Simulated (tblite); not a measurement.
**AgH2BrO (SMILES [OH2+][Ag-][Br]) at GFN2-xTB**

What is the electronic atomisation energy of AgH2BrO at GFN2-xTB? 

The results are computed with tblite 0.8.0.

21 further runs of the same task are left out: 21 set aside as unsound or not needed.

## Step 1: Starting point

The species is AgH2BrO (5 atoms), meant as a singlet with charge 0. SMILES: `[OH2+][Ag-][Br]`. The shape was relaxed beforehand at GFN2-xTB. This is one conformer, not always the lowest.

Bond lengths: O1–Ag2 2.337 Å, Ag2–Br3 2.352 Å, O1–H4 0.958 Å, O1–H5 0.958 Å. Angles: O1–Ag2–Br3 180.0°, Ag2–O1–H4 126.0°, Ag2–O1–H5 126.0°, H4–O1–H5 108.0°.

## Step 2: Vibrational wavenumbers at GFN2-xTB

Input file start.xyz:

```xyz
5

O     -0.258198    -0.727783     0.892657
Ag     0.273084     0.684277    -0.891999
Br     0.807734     2.105156    -2.687967
H     -1.104503    -1.151983     1.042463
H      0.331783    -0.983367     1.603445
```

Input file job.py:

```python
import json
import numpy as np
from tblite.interface import Calculator
from tblite.interface import symbols_to_numbers
from ase.data import atomic_masses

symbols = list(map(str, np.loadtxt("start.xyz", skiprows=2, usecols=0, dtype=str, ndmin=1)))
numbers = np.array(symbols_to_numbers(symbols))
positions = np.loadtxt("start.xyz", skiprows=2, usecols=(1, 2, 3), ndmin=2) / 0.529177210903

calculator = Calculator("GFN2-xTB", numbers, positions, charge=0, uhf=0)
calculator.set("verbosity", 0)
calculator.set("accuracy", 0.01)
wfn = calculator.singlepoint()
h = 0.005  # bohr
n = positions.size
H, D = np.zeros((n, n)), np.zeros((n, 3))
for a in range(n):
    g, d = [], []
    for sign in (1, -1):
        x = positions.ravel().copy()
        x[a] += sign * h
        calculator.update(x.reshape(-1, 3))
        y = calculator.singlepoint()
        g.append(y.get('gradient').ravel())
        d.append(y.get('dipole'))
    H[a], D[a] = (g[0] - g[1]) / (2 * h), (d[0] - d[1]) / (2 * h)
mass = np.repeat(atomic_masses[numbers], 3)
H = (H + H.T) / 2 / np.sqrt(np.outer(mass, mass))
# project out translations and rotations
com = positions - atomic_masses[numbers] @ positions / atomic_masses[numbers].sum()
T = [np.tile(v, len(numbers)) for v in np.eye(3)] + [np.cross(com, v).ravel() for v in np.eye(3)]
U, sv, _ = np.linalg.svd((np.array(T) * np.sqrt(mass)).T)
Q = U[:, (sv > 1e-3 * sv.max()).sum():]
w, V = np.linalg.eigh(Q.T @ H @ Q)
freq = np.sign(w) * np.sqrt(np.abs(w)) * 5140.487
inten = (((Q @ V).T / np.sqrt(mass)) @ D) ** 2
inten = inten.sum(axis=1) * 974.88
print(f"E = {wfn.get('energy'):.8f} Eh, max gradient {np.abs(wfn.get('gradient')).max():.2e} Eh/bohr")
print("mode   frequency/cm^-1   IR/(km/mol)")
for i, (v, s) in enumerate(zip(freq, inten), 1):
    print(f"{i:4d} {v:14.2f} {s:14.3f}")
zpe = freq[freq > 0].sum() / 2 / 219474.63
print(f"imaginary modes: {(freq < -10).sum()}, zero-point energy {zpe:.6f} Eh = {zpe * 2625.4996:.4f} kJ/mol")
out = {k: np.asarray(wfn.get(k)).tolist() for k in ("energy", "gradient", "charges", "dipole", "orbital-energies", "orbital-occupations")}
out.update(symbols=symbols, positions=(positions * 0.529177210903).tolist(), frequencies=freq.tolist(), intensities=inten.tolist(), zpe=zpe)
json.dump(out, open("results.json", "w"))
```

Started as:

```bash
$ python job.py
```

Standard output:

```text
E = -13.11994317 Eh, max gradient 3.55e-06 Eh/bohr
mode   frequency/cm^-1   IR/(km/mol)
   1          44.96          0.041
   2          47.63          1.254
   3         106.71        331.188
   4         200.17          0.307
   5         265.69         15.304
   6         313.60        116.335
   7        1510.74        143.292
   8        3630.38         54.390
   9        3640.37         10.940
imaginary modes: 0, zero-point energy 0.022235 Eh = 58.3793 kJ/mol
```

It took 0.24 s on 1 thread of Intel Xeon at 2.70GHz, shared host.

## Step 3: The Ag atom: the energy at GFN2-xTB

Input file geom.xyz:

```xyz
1

Ag     0.000000     0.000000     0.000000
```

Input file script.py:

```python
import json
import numpy as np
from ase.io import read
from tblite.ase import TBLite
from ase.units import Debye

mol = read("geom.xyz")
start = mol.get_positions()

mol.calc = TBLite(
    method="GFN2-xTB",
    multiplicity=2,
    accuracy=0.1,
    spin_polarization=1.0,
)
print(f"Energy: {mol.get_potential_energy():.6f} eV")
print(f"Dipole: {np.linalg.norm(mol.get_dipole_moment()) / Debye:.4f} D")
print("Charges:", np.round(mol.get_charges(), 4))
json.dump(dict(energy=mol.get_potential_energy(), forces=mol.get_forces().tolist(), dipole=mol.get_dipole_moment().tolist(), charges=mol.get_charges().tolist(),
               symbols=mol.get_chemical_symbols(), start=start.tolist(), final=mol.positions.tolist()), open("results.json", "w"))
```

Run the same way, it converges to -3.82870 Eh (log not shown).

## Step 4: The Br atom: the energy at GFN2-xTB

Input file script.py:

```python
import json
import numpy as np
from ase import Atoms
from ase.units import Bohr
from tblite.ase import TBLite
from ase.units import Hartree
from ase.units import Debye

system = Atoms(["Br"], positions=Bohr * np.array([
    [0.000000, 0.000000, 0.000000],
]))
start = system.get_positions()

system.calc = TBLite(
    method="GFN2-xTB",
    multiplicity=2,
    accuracy=0.1,
    spin_polarization=1.0,
)
print(f"Energy: {system.get_potential_energy() / Hartree:.6f} Eh")
print(f"Dipole: {np.linalg.norm(system.get_dipole_moment()) / Debye:.4f} D")
print("Charges:", np.round(system.get_charges(), 4))
json.dump(dict(energy=system.get_potential_energy(), forces=system.get_forces().tolist(), dipole=system.get_dipole_moment().tolist(), charges=system.get_charges().tolist(),
               symbols=system.get_chemical_symbols(), start=start.tolist(), final=system.positions.tolist()), open("results.json", "w"))
```

Started as:

```bash
$ python script.py
```

Standard output:

```text
------------------------------------------------------------
  cycle        total energy    energy error   density error
------------------------------------------------------------
      1     -4.055176872343  -4.0551769E+00   2.0412415E-01
      2     -4.055176872343   0.0000000E+00   1.2247449E-01
      3     -4.055176872343   0.0000000E+00   7.3477345E-06
      4     -4.055176872343   0.0000000E+00   5.7335701E-15
------------------------------------------------------------

 total:                                   0.001 sec
Energy: -4.055177 Eh
Dipole: 0.0000 D
Charges: [-0.]
```

It took 0.31 s on 1 thread of Intel Xeon at 2.70GHz, shared host.

## Step 5: The H atom: the energy at GFN2-xTB

Input file start.xyz:

```xyz
1

H      0.000000     0.000000     0.000000
```

Input file xtb_job.py:

```python
import json
import numpy as np
from ase.io import read
from tblite.ase import TBLite
from ase.units import Debye

molecule = read("start.xyz")
start = molecule.get_positions()

molecule.calc = TBLite(
    method="GFN2-xTB",
    charge=0,
    multiplicity=2,
    accuracy=0.1,
    spin_polarization=1.0,
    verbosity=0,
)
print(f"Potential energy: {molecule.get_potential_energy():.6f} eV")
print(f"Dipole: {np.linalg.norm(molecule.get_dipole_moment()) / Debye:.4f} D")
print("Charges:", np.round(molecule.get_charges(), 4))
json.dump(dict(energy=molecule.get_potential_energy(), forces=molecule.get_forces().tolist(), dipole=molecule.get_dipole_moment().tolist(), charges=molecule.get_charges().tolist(),
               symbols=molecule.get_chemical_symbols(), start=start.tolist(), final=molecule.positions.tolist()), open("results.json", "w"))
```

Run the same way, it converges to -0.42930 Eh (log not shown).

## Step 6: The O atom: the energy at GFN2-xTB

Input file start.xyz:

```xyz
1

O      0.000000     0.000000     0.000000
```

Input file xtb_job.py:

```python
# GFN2-xTB single point
import json
import numpy as np
from tblite.interface import Calculator
from tblite.interface import symbols_to_numbers

symbols = list(map(str, np.loadtxt("start.xyz", skiprows=2, usecols=0, dtype=str, ndmin=1)))
numbers = np.array(symbols_to_numbers(symbols))
positions = np.loadtxt("start.xyz", skiprows=2, usecols=(1, 2, 3), ndmin=2) / 0.5291772

xtb = Calculator("GFN2-xTB", numbers, positions, charge=0, uhf=2)
xtb.set("verbosity", 0)
xtb.set("accuracy", 0.1)
xtb.add("spin-polarization", 1.0)
wfn = xtb.singlepoint()

print(f"total energy: {wfn.get('energy') * 2625.4996:.8f} kJ/mol")
eps = np.atleast_2d(wfn.get("orbital-energies")) * 27.211386
occ = np.atleast_2d(wfn.get("orbital-occupations"))
filled = occ.sum(axis=0) if eps.shape[0] == 1 else occ[0]
homo = np.nonzero(filled > 0.5)[0].max()
print("  MO   occupation   energy/eV")
for i in range(max(0, homo - 4), min(eps.shape[1], homo + 5)):
    print(f"{i + 1:4d} {filled[i]:10.4f} {eps[0, i]:12.4f}")
mu = wfn.get("dipole") * 2.541746
print(f"dipole: {np.linalg.norm(mu):.4f} D, components " + " ".join(f"{c:.4f}" for c in mu))
q = wfn.get("charges")
print("Charges:", " ".join(f"{s}{i + 1}={c:+.4f}" for i, (s, c) in enumerate(zip(symbols, q))))
out = {k: np.asarray(wfn.get(k)).tolist() for k in ("energy", "gradient", "charges", "dipole", "orbital-energies", "orbital-occupations")}
out.update(symbols=symbols, positions=(positions * 0.529177210903).tolist())
json.dump(out, open("results.json", "w"))
```

Started as:

```bash
$ python xtb_job.py
```

Standard output:

```text
total energy: -10038.09086887 kJ/mol
  MO   occupation   energy/eV
   1     1.0000     -21.8375
   2     1.0000     -17.0188
   3     1.0000     -17.0188
   4     1.0000     -17.0188
dipole: 0.0000 D, components 0.0000 0.0000 0.0000
Charges: O1=+0.0000
```

It took 0.16 s on 1 thread of Intel Xeon at 2.70GHz, shared host.

## Step 7: Outcome

At GFN2-xTB:

| quantity | value |
| --- | --- |
| molecule: total energy | -13.11994 Eh |
| molecule: dipole moment | 11.54 D |
| molecule: HOMO energy | -9.97 eV |
| molecule: LUMO energy | -4.37 eV |
| molecule: HOMO–LUMO gap | 5.59 eV |
| molecule: largest force on an atom | 0.000 eV/Å |
| molecule: lowest harmonic wavenumber | 45 cm⁻¹ |
| molecule: highest harmonic wavenumber | 3640 cm⁻¹ |
| molecule: zero-point energy | 58.4 kJ/mol |
| Ag atom: total energy | -3.82870 Eh |
| Ag atom: dipole moment | 0.00 D |
| Ag atom: largest force on an atom | 0.000 eV/Å |
| Br atom: total energy | -4.05518 Eh |
| Br atom: dipole moment | 0.00 D |
| Br atom: largest force on an atom | 0.000 eV/Å |
| H atom: total energy | -0.42930 Eh |
| H atom: dipole moment | 0.00 D |
| H atom: largest force on an atom | 0.000 eV/Å |
| O atom: total energy | -3.82331 Eh |
| O atom: dipole moment | 0.00 D |
| O atom: HOMO energy (as the program lists it) | -17.02 eV |
| O atom: largest force on an atom | 0.000 eV/Å |
| electronic atomisation energy | 15.080 eV |

Taking the molecule apart into free atoms costs 15.08 eV (348 kcal/mol), before zero-point energy and without spin-orbit coupling. Tight-binding and semi-empirical models aren't fitted to free atoms, so this value can be far from the true one. All 9 modes (molecule) are real, so the shape is a minimum at this level.
